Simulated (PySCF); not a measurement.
# cis-Zr(NCMe)2F4: geometry, NMR shifts and electronic excitations

What NMR shifts and electronic excitations should cis-Zr(NCMe)2F4 (`CC#[N]->[Zr]([F])([F])([F])([F])<-[N]#CC`) show?

Programs: PySCF 2.14.0, with density-fitted response routines of our own. Each step states its level of theory. These are calculated values for one molecule in the gas phase, unless marked as measured. Atoms are numbered from 0 throughout.

### 1 The starting structure

17 atoms, charge 0, multiplicity 1; geometry from: GFN2-xTB. The atoms were then displaced at random by about 0.03 Å, so the start is not that level's minimum.

Bonds of the start (Å): Zr0–N1 2.32, Zr0–F7 1.94, Zr0–N8 2.33, Zr0–F14 1.95, Zr0–F15 2.01, Zr0–F16 1.76, N1–C2 1.19, C2–C3 1.29, C3–H4 1.18, C3–H5 1.10, C3–H6 1.13, N8–C9 1.18, C9–C10 1.42, C10–H11 1.06, C10–H12 1.02, C10–H13 1.09.

### 2 Optimising the geometry at PBE0-D3(BJ)/def2-SVP

The job: settings as JSON, then the geometry in Å.

```
{"job": {"xc": "PBE0", "basis": "def2-SVP", "d3": "d3bj", "grid": 1, "maxiter": 40, "shake": 0.03, "kind": "geom"}, "charge": 0, "multiplicity": 1}
Zr    -0.298310    -0.062280    -0.373270
N     -0.183640    -0.489710     1.903880
C     -1.293340    -0.198550     2.210930
C     -2.446620     0.183140     2.645290
H     -3.185770     0.209560     1.731470
H     -2.525100     1.171040     3.125360
H     -2.918650    -0.571170     3.346720
F     -0.201090     0.494440    -2.229040
N      1.883760     0.699820    -0.105630
C      2.264940     0.279520    -1.143220
C      2.733480    -0.228270    -2.389010
H      1.921670    -0.324300    -3.069080
H      3.128970    -1.167280    -2.282220
H      3.436840     0.475020    -2.827650
F     -2.166980    -0.607110    -0.311050
F     -0.656220     1.774270     0.350840
F      0.477520    -1.638730    -0.524090
```

Launch:

```
> OMP_NUM_THREADS=1 python probes_run.py task.json out
```

The driver reads the jobs from task.json and runs them one after another.

Standard output:

```text
step   0  E = -711.02805628  max force = 0.194495
step   1  E = -711.08293094  max force = 0.054332
step   2  E = -711.09081422  max force = 0.012009
step   3  E = -711.09232957  max force = 0.015711
step   4  E = -711.09491953  max force = 0.013629
step   5  E = -711.09607095  max force = 0.005551
step   6  E = -711.09713312  max force = 0.003614
step   7  E = -711.09823528  max force = 0.005704
step   8  E = -711.09891271  max force = 0.005985
step   9  E = -711.10044986  max force = 0.008709
step  10  E = -711.10284728  max force = 0.019522
step  11  E = -711.10561574  max force = 0.023944
step  12  E = -711.10532320  max force = 0.033073
step  13  E = -711.10719518  max force = 0.014913
step  14  E = -711.10738160  max force = 0.002169
step  15  E = -711.10764079  max force = 0.001820
step  16  E = -711.10774322  max force = 0.002020
step  17  E = -711.10786645  max force = 0.001513
step  18  E = -711.10808220  max force = 0.001671
step  19  E = -711.10817408  max force = 0.001777
step  20  E = -711.10829280  max force = 0.001324
step  21  E = -711.10834128  max force = 0.001518
step  22  E = -711.10836073  max force = 0.000803
step  23  E = -711.10836662  max force = 0.000739
step  24  E = -711.10836930  max force = 0.001309
step  25  E = -711.10837747  max force = 0.000744
step  26  E = -711.10838460  max force = 0.000709
step  27  E = -711.10838489  max force = 0.000737
step  28  E = -711.10838360  max force = 0.000739
step  29  E = -711.10838281  max force = 0.000752
step  30  E = -711.10838242  max force = 0.000758
step  31  E = -711.10838223  max force = 0.000760
step  32  E = -711.10838214  max force = 0.000759
step  33  E = -711.10838204  max force = 0.000760
step  34  E = -711.10838194  max force = 0.000760
step  35  E = -711.10838184  max force = 0.000760
step  36  E = -711.10838174  max force = 0.000761
step  37  E = -711.10838164  max force = 0.000761
step  38  E = -711.10838153  max force = 0.000761
step  39  E = -711.10838143  max force = 0.000762
step  40  E = -711.10838132  max force = 0.000762
optimisation not converged
```

Wall time 19 min (1 thread of Arm Neoverse V1, shared host); peak memory 1 GiB.

Relaxation path: (not every step is listed)

| step | energy from step 0 (eV) | largest force component (eV/Å) |
| --- | --- | --- |
| 0 | 0.0000 | 10.0013 |
| 1 | -1.4932 | 2.7939 |
| 2 | -1.7077 | 0.6175 |
| 3 | -1.7490 | 0.8079 |
| 4 | -1.8194 | 0.7008 |
| 5 | -1.8508 | 0.2854 |
| 6 | -1.8797 | 0.1858 |
| 7 | -1.9097 | 0.2933 |
| 8 | -1.9281 | 0.3078 |
| 10 | -2.0352 | 1.0039 |
| 12 | -2.1025 | 1.7007 |
| 14 | -2.1586 | 0.1115 |
| 16 | -2.1684 | 0.1039 |
| 18 | -2.1776 | 0.0859 |
| 20 | -2.1833 | 0.0681 |
| 22 | -2.1852 | 0.0413 |
| 24 | -2.1854 | 0.0673 |
| 26 | -2.1858 | 0.0365 |
| 28 | -2.1858 | 0.0380 |
| 30 | -2.1858 | 0.0390 |
| 32 | -2.1858 | 0.0390 |
| 34 | -2.1858 | 0.0391 |
| 35 | -2.1858 | 0.0391 |
| 36 | -2.1858 | 0.0391 |
| 37 | -2.1858 | 0.0391 |
| 38 | -2.1858 | 0.0391 |
| 39 | -2.1858 | 0.0392 |
| 40 | -2.1858 | 0.0392 |

Close pairs (by a distance rule), those that changed most:

| bond | before (Å) | after (Å) | change (Å) |
| --- | --- | --- | --- |
| Zr0–C9 | 2.698 | 3.606 | +0.908 |
| Zr0–C2 | 2.772 | 3.611 | +0.838 |
| Zr0–F16 | 1.763 | 1.937 | +0.174 |
| C2–C3 | 1.290 | 1.448 | +0.157 |
| Zr0–N1 | 2.320 | 2.470 | +0.150 |
| Zr0–N8 | 2.327 | 2.466 | +0.139 |
| C3–H4 | 1.176 | 1.100 | -0.076 |
| C10–H12 | 1.024 | 1.099 | +0.075 |

The end geometry stands in the next job.

The optimisation stopped before it met its thresholds, so this geometry is not quite a stationary point, and what follows inherits that.

| at the end point | value |
| --- | --- |
| rotational constants (GHz, main isotopes) | 0.936, 0.483, 0.381 |
| dipole moment (D) | 9.17 |

### 3 NMR shieldings: PBE0/def2-TZVP+pcSseg-1

The job: settings as JSON, then the geometry in Å.

```
{"job": {"kind": "nmr", "xc": "PBE0", "basis": {"default": "pcSseg-1", "Zr": "def2-TZVP"}}, "charge": 0, "multiplicity": 1}
Zr    -1.121371     0.018482    -1.386619
N     -1.616016     0.022032     1.033548
C     -2.020794     0.097105     2.109367
C     -2.545702     0.194854     3.454915
H     -3.628733     0.005767     3.440872
H     -2.362758     1.201834     3.855689
H     -2.060642    -0.547758     4.103910
F     -0.801595     0.017846    -3.276375
N      1.343684    -0.035467    -1.353238
C      2.480065    -0.112338    -1.524009
C      3.905275    -0.213303    -1.754105
H      4.128056     0.050487    -2.797820
H      4.241990    -1.242136    -1.563658
H      4.443862     0.474253    -1.086956
F     -3.037217     0.050193    -1.453836
F     -0.659956     1.824838    -0.859999
F     -0.716688    -1.807281    -0.881456
```

Method: GIAO PBE0/pcSseg-1 Zr:def2-TZVP NMR shielding, scalar relativity only through core potentials, gas phase.

Standard output:

```text
coarse grid: 75200 points
cycle   1  E = -711.0295673005  dE = -4.630e+00  |g| = 1.425e+00  |ddm| = 5.395e+00
cycle   2  E = -710.2042252744  dE =  8.253e-01  |g| = 2.522e+00  |ddm| = 2.936e+00
cycle   3  E = -711.4943305215  dE = -1.290e+00  |g| = 5.791e-01  |ddm| = 1.877e+00
cycle   4  E = -711.5564441143  dE = -6.211e-02  |g| = 1.598e-01  |ddm| = 3.993e-01
cycle   5  E = -711.5596130482  dE = -3.169e-03  |g| = 1.069e-01  |ddm| = 1.490e-01
cycle   6  E = -711.5616681853  dE = -2.055e-03  |g| = 1.011e-02  |ddm| = 6.590e-02
cycle   7  E = -711.5616874820  dE = -1.930e-05  |g| = 2.962e-03  |ddm| = 8.450e-03
cycle   8  E = -711.5616895662  dE = -2.084e-06  |g| = 5.714e-04  |ddm| = 2.293e-03
final grid: 159872 points
cycle   9  E = -711.5613798611  dE = -1.934e-07  |g| = 1.084e-03  |ddm| = 1.814e-03
cycle  10  E = -711.5613788973  dE =  9.638e-07  |g| = 2.438e-03  |ddm| = 1.752e-03
cycle  11  E = -711.5613800873  dE = -1.190e-06  |g| = 1.887e-04  |ddm| = 1.254e-03
cycle  12  E = -711.5613800942  dE = -6.877e-09  |g| = 4.840e-05  |ddm| = 1.186e-04
cycle  13  E = -711.5613800945  dE = -3.340e-10  |g| = 1.979e-05  |ddm| = 3.209e-05
converged SCF energy = -711.5613800945

GIAO shielding tensors (ppm)
atom      isotropic    diamagn.    paramagn.     s11        s22        s33       span
  0 Zr         nan         nan         nan        nan        nan        nan        nan
  1 N        0.573     339.480    -338.907   -160.752   -155.896    318.369    479.121
  2 C       63.267     271.957    -208.690    -47.198    -44.610    281.609    328.808
  3 C      183.185     249.282     -66.097    175.153    175.246    199.157     24.005
  4 H       29.128      24.320       4.808     24.330     27.067     35.988     11.658
  5 H       29.232      27.254       1.978     24.463     27.205     36.027     11.564
  6 H       29.299      27.777       1.521     24.543     27.212     36.141     11.598
  7 F       14.698     474.881    -460.183   -191.020   -131.400    366.515    557.535
  8 N        0.476     339.461    -338.985   -161.500   -155.538    318.465    479.965
  9 C       63.354     271.988    -208.633    -47.220    -44.094    281.378    328.598
 10 C      183.232     249.345     -66.113    175.247    175.325    199.123     23.875
 11 H       29.135      24.389       4.745     24.336     27.072     35.996     11.660
 12 H       29.228      27.099       2.129     24.452     27.199     36.032     11.579
 13 H       29.301      27.928       1.373     24.541     27.230     36.133     11.592
 14 F       14.996     474.894    -459.898   -188.565   -131.634    365.186    553.751
 15 F       37.117     475.494    -438.377   -114.857   -103.400    329.608    444.464
 16 F       36.505     475.433    -438.928   -113.700   -105.778    328.992    442.691
```

Wall time 84 s (1 thread of Arm Neoverse V1, shared host); peak memory 1.4 GiB.

The references, computed at this level on geometries of the same kind, shield at (ppm): ¹H TMS 31.27, ¹³C TMS 184.4, ¹⁹F CFCl3 177.2, ¹⁵N NH3 265.7. Their shielding less the atom's gives the shift. The references are single molecules in the gas phase, so shifts against H2O, NH3, PH3, H3PO4 or CFCl3 are not on the usual liquid scales and can be off by tens of ppm. Atoms listed in one row are averaged.

| atoms | environment | σ (ppm) | δ (ppm) |
| --- | --- | --- | --- |
| C2, C9 | carbon bonded to C, N | 63.3 | 121.1 |
| C3, C10 | carbon bonded to C, 3 H | 183.2 | 1.2 |
| H4, H5, H6, H11, H12, H13 | hydrogen on a carbon bonded to C | 29.22 | 2.05 |
| N1, N8 | nitrogen bonded to C, Zr | 0.5 | 265.1 |
| F7, F14 | fluorine bonded to Zr | 14.8 | 162.4 |
| F15, F16 | fluorine bonded to Zr | 36.8 | 140.4 |

Atoms past Kr carry core potentials, so their printed shieldings have no meaning and are left out of the table.

Charges from the same density, by scheme (e):

| atoms | Mulliken | ESP fit |
| --- | --- | --- |
| Zr0 | 1.69 | 1.71 |
| N1, N8 | -0.44 | -0.45 |
| C2, C9 | 0.19 | 0.51 |
| C3, C10 | -0.22 | -0.58 |
| F7, F14 | -0.46 | -0.48 |
| F15, F16 | -0.47 | -0.50 |

Mayer bond orders: Zr0–N1 0.15, Zr0–F7 0.93, Zr0–N8 0.16, Zr0–F14 0.93, Zr0–F15 0.90, Zr0–F16 0.91, N1–C2 2.84, C2–C3 1.06, N8–C9 2.84, C9–C10 1.06.

With diffuse functions Mulliken charges and Mayer bond orders lose their meaning; the other schemes are steadier.

Orbitals, density, ELF and potential are computed afterwards from the orbital file.

Frontier orbitals at PBE0/def2-TZVP+pcSseg-1, with the share of their density that lies nearest to each atom:

| orbital | energy (eV) | lies on |
| --- | --- | --- |
| HOMO | -9.83 | F16 32 %; F15 20 %; F7, F14 about 14 % each |
| LUMO | -0.79 | Zr0 25 %; C2, C9 about 13 % each; N1, N8 about 12 % each |

ELF in a plane through or near 11 of the atoms.

Ten even steps from ' ' (0.00) to '@' (1.00):
```
                                                        
                                                        
                                                        
                                                        
                                                        
          ::++==                        --==..          
          ==##**..                    ..**##--          
        ::==::======--::        ::--======::==::        
      **@@@@==####**##++::    ::==##******--@@@@##      
      @@@@@@##%%==--##%%**    **%%##==::%%##@@@@@@      
      ##@@@@::==**%%++@@**    **@@==%%**==::@@@@##      
        ::..  ..++**%%%%..++++..%%%%**++..  ..::        
                ....::  **++****  ......                
                    ::::++----++--::                    
                  --%%%%--++++--##%%==                  
                  ==%%**##....##**%%==                  
                  ::++##++    ==**++::                  
                    ......      ....                    
                                                        
                                                        
```
The map spans 15.2 Å across and 11.3 Å up, centred on the molecule. Atoms in the plane (x, y in Å): Zr0 (0.0, -1.8), N1 (1.9, -0.2), C2 (2.9, 0.4), C3 (4.2, 1.1), H4 (5.0, 0.4), F7 (-1.4, -3.1), N8 (-1.9, -0.2), C9 (-2.9, 0.4), C10 (-4.1, 1.1), H11 (-5.0, 0.4), F14 (1.4, -3.0).

On the surface of density 0.002 e/bohr³ the electrostatic potential runs from -2.04 V near F7 to 1.79 V near H13.

(Continued in part 2 of 2.)
